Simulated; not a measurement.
**InGe2: one candidate structure**

Aim: relax InGe2 from this start, fluorite type (Fm-3m, No. 225), and see where it ends.

Program: an electronic-structure code. Level of theory: DFT PBE, scalar-relativistic, plane waves, PAW. These are calculated values, not measurements.

1 further run of the same task is left out (it didn't finish).

## Step 1: The system as given

Symmetry: Fm-3m, No. 225, cubic system. The conventional cell has a = 6.160 Å, b = 6.160 Å, c = 6.160 Å, α = 90.00°, β = 90.00°, γ = 90.00°. In (site symmetry m-3m) has 8 Ge at 2.67 Å as nearest neighbours. Ge (site symmetry -43m) has 4 In at 2.67 Å as nearest neighbours.

Structure file:

```cif
data_structure
_symmetry_space_group_name_H-M 'Fm-3m'
_symmetry_Int_Tables_number 225
_cell_length_a 6.1603
_cell_length_b 6.1603
_cell_length_c 6.1603
_cell_angle_alpha 90.000
_cell_angle_beta 90.000
_cell_angle_gamma 90.000
_cell_volume 233.78
loop_
_atom_site_label
_atom_site_type_symbol
_atom_site_symmetry_multiplicity
_atom_site_Wyckoff_symbol
_atom_site_fract_x
_atom_site_fract_y
_atom_site_fract_z
_atom_site_occupancy
In1 In 4 a 0.00000 0.00000 0.00000 1
Ge1 Ge 8 c 0.25000 0.75000 0.75000 1
```

## Step 2: A first look at the start

File input.yaml:

```yaml
crystal:
  lattice:
    - [0.0, 3.0801482318, 3.0801482318]
    - [3.0801482318, 0.0, 3.0801482318]
    - [3.0801482318, 3.0801482318, 0.0]
  atoms:
    - { symbol: In, position: [0.0, 0.0, 0.0] }
    - { symbol: Ge, position: [0.25, 0.25, 0.25] }
    - { symbol: Ge, position: [0.75, 0.75, 0.75] }
basis:
  ecutwfc: 420
kpoints:
  mp_grid: { grid: [6, 6, 6] }
hamiltonian:
  xc: pbe
scf:
  occupations: { method: gaussian, width: 0.1 }
  lower_state_search: "off"
output:
  forces: true
  stress: true
  eigenvalues: true
```

On the command line:

```sh
dft run input.yaml --threads 1 --pin off --max-ram 2560MiB --backend cpu --events-out ev --progress --plain --runs-dir out
```

Log, cut to the lines that bear on the results:

```text
[...]
SCF converged after 6 iterations
Free energy (F): -14185.835423 eV
[...]
E sigma→0 (E₀):  -14185.833892 eV
Entropy (-TS):   -0.003063 eV (-1.021 meV/atom)
Fermi energy:    12.341360 eV
[...]
--- Forces (eV/Å), atoms counted from 1 ---
  atom   1  In    -0.00000000    -0.00000000     0.00000000
  atom   2  Ge     0.00000000    -0.00000000    -0.00000000
  atom   3  Ge     0.00000000    -0.00000000    -0.00000000
[...]
--- Stress (GPa, compression-positive) ---
       22.896745      -0.000000      -0.000000
        0.000000      22.896745       0.000000
       -0.000000       0.000000      22.896745
  P = ⅓ Tr σ = 22.8967 GPa (228.967 kbar)
--- Band table (eV; the first three rows and the last of 16) ---
  k-point 0: bands = ["-12.6643", "-12.6643", "-12.6429", "-12.6429", "-12.6429", "-12.5950", "-12.5950", "-12.5950", "-12.5467", "-12.5467", "-3.1381", "-3.1381", "-3.1381", "-2.9452", "-2.9452", "-1.0153", "7.3250", "11.1203", "11.1203", "11.1203", "12.6692", "12.6692", "12.6692", [...]
[...]
```

Wall time 1.3 s (1 thread of Arm Neoverse V2, shared host); peak memory 0.31 GiB.

The probe gives pressure 22.9 GPa, largest force 0.00 eV/Å, gap on this mesh none (metal). Stress or forces are large, so a loose relaxation on a coarse mesh comes first.

## Step 3: Coarse relaxation

input.yaml: that of step 2 with these lines changed.

```diff
@@ -22 +22,6 @@
   eigenvalues: true
+relax:
+  adjacent_minimum: "off"
+  f_tol: 0.04
+  max_steps: 70
+  cell: { stress_tol: 0.4 }
```

On the command line:

```sh
dft run input.yaml --threads 1 --pin off --max-ram 2560MiB --backend cpu --events-out ev --progress --plain --runs-dir out
```

Log:

```text
Warning: RAYON_NUM_THREADS=1 ignored (pool sized by the plan → 1); use --threads N
Engine: dft, aarch64-unknown-linux-gnu
Pseudopotentials: kind: paw
Pseudopotential: In, paw, valence charge 13, recommended cutoff 420 eV (normal), In.paw
Pseudopotential: Ge, paw, valence charge 14, recommended cutoff 420 eV (normal), Ge.paw
Functional definition: PBE
  parameter kappa = 0.804
  parameter beta = 0.06672455060314922
  exchange = pbe_x(kappa = kappa, mu = beta*pi^2/3)
  correlation = pbe_c(beta = beta)
Crystal: 3 atoms, lattice volume = 58.445 Å³
Basis set: ecut = 420 eV, 1139 PW (Γ), exchange–correlation on 60×60×60 points (8 copies of the dense FFT grid, shifted against one another)
Bands: 25, of which v1, the nominal top of the filled ones, is band 21 counted from 1 (20 counted from 0)
Symmetry: 48 space group operations
Space group: Fm-3m (ITA 225), of the structure as read, at distance tolerance 3.9e-5 Å
k-points: 16 of 216
Non-local potential: In, projectors of the file, l = 0: 2, l = 1: 2, l = 2: 2, l = 3: 2
Non-local potential: Ge, projectors of the file, l = 0: 2, l = 1: 2, l = 2: 3, l = 3: 1
PAW form: soft (Blöchl's): semilocal exchange-correlation on the pseudo side does not see the compensation charge
PAW one-centre angular grid: In, 590 points (default); XC on 64 Gauss nodes
PAW one-centre angular grid: Ge, 590 points (default); XC on 64 Gauss nodes
Initial density: superposition of atomic densities (neutral atoms: chi_scale 0, normalization atom), corrected by the library's trained network
Initial wavefunctions: pseudopotential atomic-orbital guess
Functional: x = pbe(κ = 0.804, μ = 0.2195149727645171), c = pbe(β = 0.06672455060314922)
SCF iter   1: F=—  HF=-14185.838319 eV  |F-HF|=—  |Δ(HF+E_count)|=         —  Δρ=2.09e-3  dr2=3.83e-3  ethr=1.77e-3  ⟨swp⟩=5.2  Hψ=1641  notcnv=0
preconditioner: auto → none  [insulator: Δε(μ)=0.269 eV  Ē_g=20.601 eV  σ=0.100 eV  W_gap=0.82  n_scr=14 (ndim 8)  ℏωp=31.1 eV  f_vac=0.027  D(μ)=0.60/eV (n_scr^D=0)  ε∞_Penn≈3.3]
SCF iter   2: F=—  HF=-14185.835505 eV  |F-HF|=—  |Δ(HF+E_count)|=   2.81e-3  Δρ=1.21e-3  dr2=2.78e-4  ethr=9.33e-6  ⟨swp⟩=2.0  Hψ=859  notcnv=0
SCF iter   3: F=—  HF=-14185.835393 eV  |F-HF|=—  |Δ(HF+E_count)|=   1.12e-4  Δρ=4.03e-4  dr2=4.56e-5  ethr=6.77e-7  ⟨swp⟩=2.0  Hψ=707  notcnv=0
SCF iter   4: F=—  HF=-14185.835417 eV  |F-HF|=—  |Δ(HF+E_count)|=   2.42e-5  Δρ=1.85e-4  dr2=1.19e-5  ethr=1.11e-7  ⟨swp⟩=2.0  Hψ=437  notcnv=0
SCF iter   5: F=—  HF=-14185.835423 eV  |F-HF|=—  |Δ(HF+E_count)|=   6.16e-6  Δρ=4.53e-5  dr2=7.61e-7  ethr=2.91e-8  ⟨swp⟩=2.0  Hψ=488  notcnv=0
SCF iter   6: F=-14185.835423 eV  HF=-14185.835423 eV  |F-HF|=1.50e-8  |Δ(HF+E_count)|=   2.63e-7  Δρ=8.79e-6  dr2=2.46e-8  ethr=2.44e-10  ⟨swp⟩=6.8  Hψ=1900  notcnv=0
SCF 1 converged in 6 iterations: F = -14185.835423 eV  dr2 = 2.46e-8
relax step   1: F+E_penalty+E_count = -14185.83542334 eV  Δ(F+E_penalty+E_count) = +0.000e0 eV  max|allowed force component| = 6.168e-18 eV/Å  Δτ_max = 0.0000 Å  P = +22.897 GPa  Ω = 58.445 Å³  (6 SCF iters, dr2 threshold 1.00e-7 eV, accepted)
Crystal: 3 atoms, lattice volume = 67.416 Å³
Basis set: ecut = 420 eV, 1363 PW (Γ), exchange–correlation on 60×60×60 points (8 copies of the dense FFT grid, shifted against one another)
Initial density: handed on by an earlier stage of this run
Initial wavefunctions: those handed on with the density
iter 1 solved again at ethr=4.28e-5 eV; its pass at ethr=3.10e-3 eV (dr2=1.76e-2 eV) is discarded
SCF iter   1: F=—  HF=-14186.628037 eV  |F-HF|=—  |Δ(HF+E_count)|=         —  Δρ=4.50e-3  dr2=1.76e-2  ethr=4.28e-5  ⟨swp⟩=2.0  Hψ=2249  notcnv=0
preconditioner: auto → LDOS  [metal: Δε(μ)=0.090 eV  Ē_g=20.080 eV  σ=0.100 eV  W_gap=0.47  n_scr=14 (ndim 8)  ℏωp=29.0 eV  f_vac=0.054  D(μ)=1.60/eV (n_scr^D=14)  β→1.0]
SCF iter   2: F=—  HF=-14186.627082 eV  |F-HF|=—  |Δ(HF+E_count)|=   9.55e-4  Δρ=1.47e-3  dr2=1.60e-3  ethr=4.28e-5  ⟨swp⟩=2.0  Hψ=576  notcnv=0
SCF iter   3: F=—  HF=-14186.627486 eV  |F-HF|=—  |Δ(HF+E_count)|=   4.03e-4  Δρ=1.08e-3  dr2=5.25e-4  ethr=3.91e-6  ⟨swp⟩=2.0  Hψ=732  notcnv=0
SCF iter   4: F=—  HF=-14186.627147 eV  |F-HF|=—  |Δ(HF+E_count)|=   3.39e-4  Δρ=1.96e-4  dr2=3.57e-5  ethr=1.28e-6  ⟨swp⟩=2.0  Hψ=730  notcnv=0
SCF iter   5: F=—  HF=-14186.627184 eV  |F-HF|=—  |Δ(HF+E_count)|=   3.71e-5  Δρ=9.48e-5  dr2=5.94e-6  ethr=8.70e-8  ⟨swp⟩=2.0  Hψ=732  notcnv=0
SCF iter   6: F=-14186.627182 eV  HF=-14186.627182 eV  |F-HF|=9.68e-8  |Δ(HF+E_count)|=   1.96e-6  Δρ=1.62e-5  dr2=1.83e-7  ethr=7.32e-10  ⟨swp⟩=3.2  Hψ=1747  notcnv=0
SCF 2 converged in 6 iterations: F = -14186.627182 eV  dr2 = 1.83e-7
relax step   2: F+E_penalty+E_count = -14186.62718221 eV  Δ(F+E_penalty+E_count) = -7.918e-1 eV  max|allowed force component| = 4.587e-17 eV/Å  Δτ_max = 0.0000 Å  P = +7.537 GPa  Ω = 67.416 Å³  energy of the carried Pulay correction = -2.583e-3 eV  (6 SCF iters, dr2 threshold 3.00e-7 eV, accepted)
Crystal: 3 atoms, lattice volume = 72.893 Å³
Basis set: ecut = 420 eV, 1411 PW (Γ), exchange–correlation on 60×60×60 points (8 copies of the dense FFT grid, shifted against one another)
iter 1 solved again at ethr=7.72e-6 eV; its pass at ethr=3.10e-3 eV (dr2=3.16e-3 eV) is discarded
SCF iter   1: F=—  HF=-14186.783985 eV  |F-HF|=—  |Δ(HF+E_count)|=         —  Δρ=1.92e-3  dr2=3.31e-3  ethr=7.72e-6  ⟨swp⟩=2.0  Hψ=2275  notcnv=0
preconditioner: auto → LDOS  [insulator: Δε(μ)=0.151 eV  Ē_g=19.789 eV  σ=0.100 eV  W_gap=0.64  n_scr=14 (ndim 8)  ℏωp=27.8 eV  f_vac=0.055  D(μ)=1.48/eV (n_scr^D=14)  ε∞_Penn≈3.0  β→1.0]
SCF iter   2: F=—  HF=-14186.783856 eV  |F-HF|=—  |Δ(HF+E_count)|=   1.29e-4  Δρ=5.23e-4  dr2=2.43e-4  ethr=7.72e-6  ⟨swp⟩=2.0  Hψ=521  notcnv=0
SCF iter   3: F=—  HF=-14186.783990 eV  |F-HF|=—  |Δ(HF+E_count)|=   1.34e-4  Δρ=3.72e-4  dr2=7.39e-5  ethr=5.92e-7  ⟨swp⟩=2.0  Hψ=731  notcnv=0
SCF iter   4: F=—  HF=-14186.783954 eV  |F-HF|=—  |Δ(HF+E_count)|=   3.52e-5  Δρ=6.90e-5  dr2=4.52e-6  ethr=1.80e-7  ⟨swp⟩=2.0  Hψ=731  notcnv=0
SCF iter   5: F=—  HF=-14186.783954 eV  |F-HF|=—  |Δ(HF+E_count)|=   3.68e-7  Δρ=2.57e-5  dr2=4.54e-7  ethr=1.10e-8  ⟨swp⟩=2.0  Hψ=731  notcnv=0
SCF iter   6: F=-14186.783954 eV  HF=-14186.783954 eV  |F-HF|=1.53e-8  |Δ(HF+E_count)|=   1.70e-7  Δρ=5.01e-6  dr2=1.59e-8  ethr=7.32e-10  ⟨swp⟩=5.2  Hψ=1669  notcnv=0
SCF 3 converged in 6 iterations: F = -14186.783954 eV  dr2 = 1.59e-8
relax step   3: F+E_penalty+E_count = -14186.78395388 eV  Δ(F+E_penalty+E_count) = -1.568e-1 eV  max|allowed force component| = 2.621e-17 eV/Å  Δτ_max = 0.0000 Å  P = +2.000 GPa  Ω = 72.893 Å³  energy of the carried Pulay correction = -3.988e-3 eV  (6 SCF iters, dr2 threshold 3.00e-7 eV, accepted)
Crystal: 3 atoms, lattice volume = 75.096 Å³
Basis set: ecut = 420 eV, 1459 PW (Γ), exchange–correlation on 60×60×60 points (8 copies of the dense FFT grid, shifted against one another)
iter 1 solved again at ethr=1.09e-6 eV; its pass at ethr=3.10e-3 eV (dr2=4.46e-4 eV) is discarded
SCF iter   1: F=—  HF=-14186.798354 eV  |F-HF|=—  |Δ(HF+E_count)|=         —  Δρ=6.94e-4  dr2=4.57e-4  ethr=1.09e-6  ⟨swp⟩=2.2  Hψ=2348  notcnv=0
preconditioner: auto → LDOS  [metal: Δε(μ)=0.099 eV  Ē_g=19.683 eV  σ=0.100 eV  W_gap=0.49  n_scr=14 (ndim 8)  ℏωp=27.4 eV  f_vac=0.055  D(μ)=1.57/eV (n_scr^D=14)  β→1.0]
SCF iter   2: F=—  HF=-14186.798335 eV  |F-HF|=—  |Δ(HF+E_count)|=   1.82e-5  Δρ=1.66e-4  dr2=2.90e-5  ethr=1.09e-6  ⟨swp⟩=2.6  Hψ=539  notcnv=0
SCF iter   3: F=—  HF=-14186.798421 eV  |F-HF|=—  |Δ(HF+E_count)|=   8.53e-5  Δρ=1.18e-4  dr2=8.91e-6  ethr=7.08e-8  ⟨swp⟩=2.0  Hψ=730  notcnv=0
SCF iter   4: F=—  HF=-14186.798414 eV  |F-HF|=—  |Δ(HF+E_count)|=   6.53e-6  Δρ=2.56e-5  dr2=4.08e-7  ethr=2.17e-8  ⟨swp⟩=2.0  Hψ=730  notcnv=0
SCF iter   5: F=-14186.798414 eV  HF=-14186.798414 eV  |F-HF|=3.34e-8  |Δ(HF+E_count)|=   1.14e-8  Δρ=7.49e-6  dr2=4.87e-8  ethr=7.32e-10  ⟨swp⟩=5.1  Hψ=1767  notcnv=0
SCF 4 converged in 5 iterations: F = -14186.798414 eV  dr2 = 4.87e-8
relax step   4: F+E_penalty+E_count = -14186.79841414 eV  Δ(F+E_penalty+E_count) = -1.446e-2 eV  max|allowed force component| = 6.014e-17 eV/Å  Δτ_max = 0.0000 Å  P = +0.218 GPa  Ω = 75.096 Å³  energy of the carried Pulay correction = -4.521e-3 eV  (5 SCF iters, dr2 threshold 3.00e-7 eV, accepted)
Basis set: ecut = 420 eV, 1459 PW (Γ), exchange–correlation on 64×64×64 points (8 copies of the dense FFT grid, shifted against one another)
Initial wavefunctions: pseudopotential atomic-orbital guess (no wavefunctions were taken with the density)
iter 1 solved again at ethr=1.21e-6 eV; its pass at ethr=3.10e-3 eV (dr2=4.96e-4 eV) is discarded
SCF iter   1: F=—  HF=-14186.716482 eV  |F-HF|=—  |Δ(HF+E_count)|=         —  Δρ=4.21e-3  dr2=4.22e-4  ethr=1.21e-6  ⟨swp⟩=2.6  Hψ=2457  notcnv=0
preconditioner: auto → LDOS  [metal: Δε(μ)=0.093 eV  Ē_g=19.690 eV  σ=0.100 eV  W_gap=0.47  n_scr=14 (ndim 8)  ℏωp=27.4 eV  f_vac=0.055  D(μ)=1.58/eV (n_scr^D=14)  β→1.0]
SCF iter   2: F=—  HF=-14186.810731 eV  |F-HF|=—  |Δ(HF+E_count)|=   9.42e-2  Δρ=4.05e-4  dr2=1.39e-4  ethr=1.03e-6  ⟨swp⟩=2.1  Hψ=736  notcnv=0
SCF iter   3: F=—  HF=-14186.810318 eV  |F-HF|=—  |Δ(HF+E_count)|=   4.12e-4  Δρ=2.64e-4  dr2=2.00e-5  ethr=3.40e-7  ⟨swp⟩=2.0  Hψ=730  notcnv=0
SCF iter   4: F=—  HF=-14186.810596 eV  |F-HF|=—  |Δ(HF+E_count)|=   2.78e-4  Δρ=7.55e-5  dr2=4.42e-6  ethr=4.88e-8  ⟨swp⟩=2.0  Hψ=713  notcnv=0
SCF iter   5: F=—  HF=-14186.810619 eV  |F-HF|=—  |Δ(HF+E_count)|=   2.23e-5  Δρ=1.62e-5  dr2=3.00e-7  ethr=1.08e-8  ⟨swp⟩=2.1  Hψ=479  notcnv=0
SCF iter   6: F=—  HF=-14186.810620 eV  |F-HF|=—  |Δ(HF+E_count)|=   1.17e-6  Δρ=5.13e-6  dr2=1.71e-8  ethr=7.33e-10  ⟨swp⟩=2.0  Hψ=570  notcnv=0
SCF iter   7: F=-14186.810620 eV  HF=-14186.810620 eV  |F-HF|=7.28e-11  |Δ(HF+E_count)|=  6.38e-10  Δρ=5.46e-7  dr2=2.67e-10  ethr=4.68e-12  ⟨swp⟩=3.2  Hψ=1478  notcnv=0
SCF 5 converged in 7 iterations: F = -14186.810620 eV  dr2 = 2.67e-10
relax step   5: F+E_penalty+E_count = -14186.81061984 eV  Δ(F+E_penalty+E_count) = -1.221e-2 eV  max|allowed force component| = 2.082e-17 eV/Å  Δτ_max = 0.0000 Å  P = +0.564 GPa  Ω = 75.096 Å³  stress off target by 5.64e-1 GPa  SCF on the basis re-selected at this cell (its energy is not comparable with the rows above)  (7 SCF iters)
basis re-selected at this cell: Δ(F+E_penalty+E_count) = -1.221e-2 eV, ΔP = +0.347 GPa vs the last step (what re-selecting the basis moved, of the pressure what is left beyond the Pulay correction that the steps carried, after the strain that the cell walked since its last selection, with what the two solves' SCF thresholds leave and, on support functions, any second-order correction that the steps lacked; it is no measure of the basis error at this ecutwfc). The dense FFT grid was sized anew with the basis: this SCF ran on 32×32×32 points, the steps before it on 30×30×30, so part of this shift can come from that change (see relax.cell in the input reference). This SCF's stress stands 5.64e-1 GPa from its target on what of the cell is left free (relax.cell.stress_tol is 4.00e-1 GPa) and its largest allowed force component is 2.08e-17 eV/Å (relax.f_tol is 4.00e-2 eV/Å): not within both, so this SCF does not close the relaxation
Crystal: 3 atoms, lattice volume = 75.819 Å³
iter 1 solved again at ethr=2.30e-7 eV; its pass at ethr=3.10e-3 eV (dr2=9.41e-5 eV) is discarded
SCF iter   1: F=—  HF=-14186.811922 eV  |F-HF|=—  |Δ(HF+E_count)|=         —  Δρ=2.17e-4  dr2=4.75e-5  ethr=2.30e-7  ⟨swp⟩=2.8  Hψ=2025  notcnv=0
preconditioner: auto → LDOS  [metal: Δε(μ)=0.082 eV  Ē_g=19.645 eV  σ=0.100 eV  W_gap=0.42  n_scr=14 (ndim 8)  ℏωp=27.3 eV  f_vac=0.056  D(μ)=1.63/eV (n_scr^D=14)  β→1.0]
SCF iter   2: F=—  HF=-14186.811923 eV  |F-HF|=—  |Δ(HF+E_count)|=   4.41e-7  Δρ=6.45e-5  dr2=4.16e-6  ethr=1.16e-7  ⟨swp⟩=2.9  Hψ=723  notcnv=0
SCF iter   3: F=—  HF=-14186.811924 eV  |F-HF|=—  |Δ(HF+E_count)|=   1.10e-6  Δρ=5.29e-5  dr2=1.28e-6  ethr=1.02e-8  ⟨swp⟩=2.0  Hψ=730  notcnv=0
SCF iter   4: F=-14186.811923 eV  HF=-14186.811923 eV  |F-HF|=3.54e-8  |Δ(HF+E_count)|=   1.14e-6  Δρ=7.89e-6  dr2=5.85e-8  ethr=7.32e-10  ⟨swp⟩=2.9  Hψ=1559  notcnv=0
SCF 6 converged in 4 iterations: F = -14186.811923 eV  dr2 = 5.85e-8
relax step   6: F+E_penalty+E_count = -14186.81192263 eV  Δ(F+E_penalty+E_count) = -1.303e-3 eV  max|allowed force component| = 5.628e-17 eV/Å  Δτ_max = 0.0000 Å  P = +0.084 GPa  Ω = 75.819 Å³  energy of the carried Pulay correction = -1.492e-4 eV  (4 SCF iters, dr2 threshold 3.00e-7 eV, accepted)
iter 1 solved again at ethr=2.02e-7 eV; its pass at ethr=3.10e-3 eV (dr2=8.28e-5 eV) is discarded
SCF iter   1: F=—  HF=-14186.805112 eV  |F-HF|=—  |Δ(HF+E_count)|=         —  Δρ=6.71e-4  dr2=1.14e-5  ethr=2.02e-7  ⟨swp⟩=2.7  Hψ=2512  notcnv=0
preconditioner: auto → LDOS  [metal: Δε(μ)=0.082 eV  Ē_g=19.645 eV  σ=0.100 eV  W_gap=0.42  n_scr=14 (ndim 8)  ℏωp=27.3 eV  f_vac=0.056  D(μ)=1.62/eV (n_scr^D=14)  β→1.0]
SCF iter   2: F=—  HF=-14186.812056 eV  |F-HF|=—  |Δ(HF+E_count)|=   6.94e-3  Δρ=3.65e-5  dr2=2.71e-6  ethr=2.78e-8  ⟨swp⟩=2.8  Hψ=511  notcnv=0
SCF iter   3: F=—  HF=-14186.812053 eV  |F-HF|=—  |Δ(HF+E_count)|=   3.48e-6  Δρ=2.32e-5  dr2=6.82e-7  ethr=6.61e-9  ⟨swp⟩=2.0  Hψ=479  notcnv=0
SCF iter   4: F=—  HF=-14186.812058 eV  |F-HF|=—  |Δ(HF+E_count)|=   4.75e-6  Δρ=1.21e-5  dr2=5.62e-8  ethr=1.66e-9  ⟨swp⟩=2.0  Hψ=731  notcnv=0
SCF iter   5: F=—  HF=-14186.812058 eV  |F-HF|=—  |Δ(HF+E_count)|=   7.90e-8  Δρ=2.07e-6  dr2=3.12e-9  ethr=1.37e-10  ⟨swp⟩=2.0  Hψ=731  notcnv=0
SCF iter   6: F=-14186.812058 eV  HF=-14186.812058 eV  |F-HF|=1.09e-11  |Δ(HF+E_count)|=   1.02e-8  Δρ=4.63e-7  dr2=4.35e-10  ethr=4.68e-12  ⟨swp⟩=4.8  Hψ=1273  notcnv=0
SCF 7 converged in 6 iterations: F = -14186.812058 eV  dr2 = 4.35e-10
relax step   7: F+E_penalty+E_count = -14186.81205767 eV  Δ(F+E_penalty+E_count) = -1.350e-4 eV  max|allowed force component| = 5.474e-17 eV/Å  Δτ_max = 0.0000 Å  P = +0.081 GPa  Ω = 75.819 Å³  stress off target by 8.08e-2 GPa  SCF on the basis re-selected at this cell (its energy is not comparable with the rows above)  (6 SCF iters)
basis re-selected at this cell: Δ(F+E_penalty+E_count) = -1.350e-4 eV, ΔP = -0.003 GPa vs the last step (what re-selecting the basis moved, of the pressure what is left beyond the Pulay correction that the steps carried, after the strain that the cell walked since its last selection, with what the two solves' SCF thresholds leave and, on support functions, any second-order correction that the steps lacked; it is no measure of the basis error at this ecutwfc). This SCF's stress stands 8.08e-2 GPa from its target on what of the cell is left free (relax.cell.stress_tol is 4.00e-1 GPa) and its largest allowed force component is 5.47e-17 eV/Å (relax.f_tol is 4.00e-2 eV/Å): within both
SCF converged after 6 iterations
Free energy (F): -14186.812058 eV
Harris-Foulkes:  -14186.812058 eV  (|F-HF|=1.09e-11)
Internal energy: -14186.803916 eV  (E = F + TS)
E sigma→0 (E₀):  -14186.807987 eV
Entropy (-TS):   -0.008142 eV (-2.714 meV/atom)
Fermi energy:    8.473892 eV
--- Per-component energies (eV) ---
  E_band       = -347.595459
  E_kinetic    = 461.128606
  E_local      = -6040.869176  (includes V_loc(G=0)·N_el)
  E_nonlocal   = 1195.502839
  E_hartree    = 2588.006169
  E_xc         = -365.337289
  E_vxc        = -226.659375  (∫ρ·V_xc dr)
  E_paw        = -8185.508898  (= ΣΔE_a)
  E_vpaw       = -912.712380  (= ΣTr[D̂ρ^β])
  E_aug_tail   = 0.000489  (compensation charges beyond the density's cutoff)
  E_ewald      = -3839.726658
  E_smearing   = -0.008142  (= −TS)
  E_closure    = 0.000000  (closes the sum)
  Σ components = -14186.812058   (vs F -14186.812058, Δ=0.00e0)
--- Forces (eV/Å), atoms counted from 1 ---
  atom   1  In     0.00000000    -0.00000000    -0.00000000
  atom   2  Ge    -0.00000000    -0.00000000    -0.00000000
  atom   3  Ge    -0.00000000     0.00000000     0.00000000
  max |Σ_I F_I| component: 5.55e-17 eV/Å
--- Stress (GPa, compression-positive) ---
        0.080820      -0.000000      -0.000000
       -0.000000       0.080820      -0.000000
       -0.000000      -0.000000       0.080820
  P = ⅓ Tr σ = 0.0808 GPa (0.808 kbar)
--- Band table (eV; the first three rows and the last of 16) ---
  k-point 0: bands = ["-16.2947", "-16.2947", "-16.2864", "-16.2864", "-16.2864", "-16.2677", "-16.2677", "-16.2677", "-16.2465", "-16.2465", "-6.2504", "-6.2504", "-6.2504", "-6.1655", "-6.1655", "-2.7738", "2.8227", "7.6342", "7.6342", "7.6342", "8.7211", "8.9942", "8.9942", "8.9942", "11.8804"]
  k-point 1: bands = ["-16.2915", "-16.2915", "-16.2855", "-16.2850", "-16.2850", "-16.2689", "-16.2689", "-16.2686", "-16.2498", "-16.2498", "-6.2573", "-6.2453", "-6.2453", "-6.1658", "-6.1658", "-2.5181", "2.3840", "6.2881", "7.3316", "7.3316", "8.1466", "9.0325", "9.0325", "11.3117", "11.9995"]
  k-point 2: bands = ["-16.2827", "-16.2827", "-16.2824", "-16.2814", "-16.2814", "-16.2721", "-16.2721", "-16.2717", "-16.2586", "-16.2586", "-6.2732", "-6.2362", "-6.2362", "-6.1653", "-6.1653", "-1.7518", "1.0836", "5.2868", "6.9767", "6.9767", "8.0719", "8.6559", "8.6559", "12.1216", "13.1923"]
  k-point 15: bands = ["-16.2877", "-16.2858", "-16.2804", "-16.2793", "-16.2763", "-16.2762", "-16.2740", "-16.2687", "-16.2614", "-16.2528", "-6.2839", "-6.2365", "-6.2109", "-6.1768", "-6.1612", "-0.2115", "0.7547", "1.9484", "4.6143", "6.5176", "9.4794", "9.8655", "12.3308", "12.7615", "13.1851"]
--- Relaxed structure (5 steps of the walk, 5 accepted, 2 SCFs on fresh bases) ---
  F+E_penalty+E_count = -14186.81205767 eV   max|allowed force component| = 5.474e-17 eV/Å   (the final SCF, on the basis selected at the relaxed cell)
  cell:  # Å, volume = 75.8191 Å³
    - [5.095372032895589e-34, 3.3593054561083964, 3.3593054561083964]
    - [3.3593054561083964, -4.507811945352318e-33, 3.3593054561083964]
    - [3.3593054561083964, 3.3593054561083964, -1.144866403641228e-33]
  atoms:
    - { symbol: In, position: [2.5365217950410852e-33, -2.667275254790771e-33, -1.1573041506894494e-33] }
    - { symbol: Ge, position: [0.25000000000000006, 0.25000000000000006, 0.25000000000000006] }
    - { symbol: Ge, position: [0.7500000000000001, 0.7500000000000001, 0.7500000000000001] }
```

It took 11 s on 1 thread of Arm Neoverse V2, shared host; peak memory 0.35 GiB.

Step by step:

```csv
step,energy from step 1 (eV/cell),largest force component (eV/Å),pressure (GPa),volume (Å³)
1,0.0000,0.0000,22.90,58.44
2,-0.7918,0.0000,7.54,67.42
3,-0.9485,0.0000,2.00,72.89
4,-0.9630,0.0000,0.22,75.10
5,-0.9752,0.0000,0.56,75.10
6,-0.9765,0.0000,0.08,75.82
7,-0.9766,0.0000,0.08,75.82
```

Step 1 is the start. Steps 5, 7 each repeat the geometry before them on a plane-wave basis chosen anew, so the energy can jump there without any move.

Lengths and angles in the start's conventional setting:

|  | before | after | change |
| --- | --- | --- | --- |
| a (Å) | 6.160 | 6.719 | +9.1 % |
| b (Å) | 6.160 | 6.719 | +9.1 % |
| c (Å) | 6.160 | 6.719 | +9.1 % |
| volume (Å³/atom) | 19.48 | 25.27 | +29.7 % |
| shortest distance (Å) | 2.667 | 2.909 | +9.1 % |
| space group (0.01 Å) | Fm-3m | Fm-3m | same |

Forces and stress were held to the start's 48 operations: a distortion of lower symmetry was not tested.

[end of part 1 of 2]
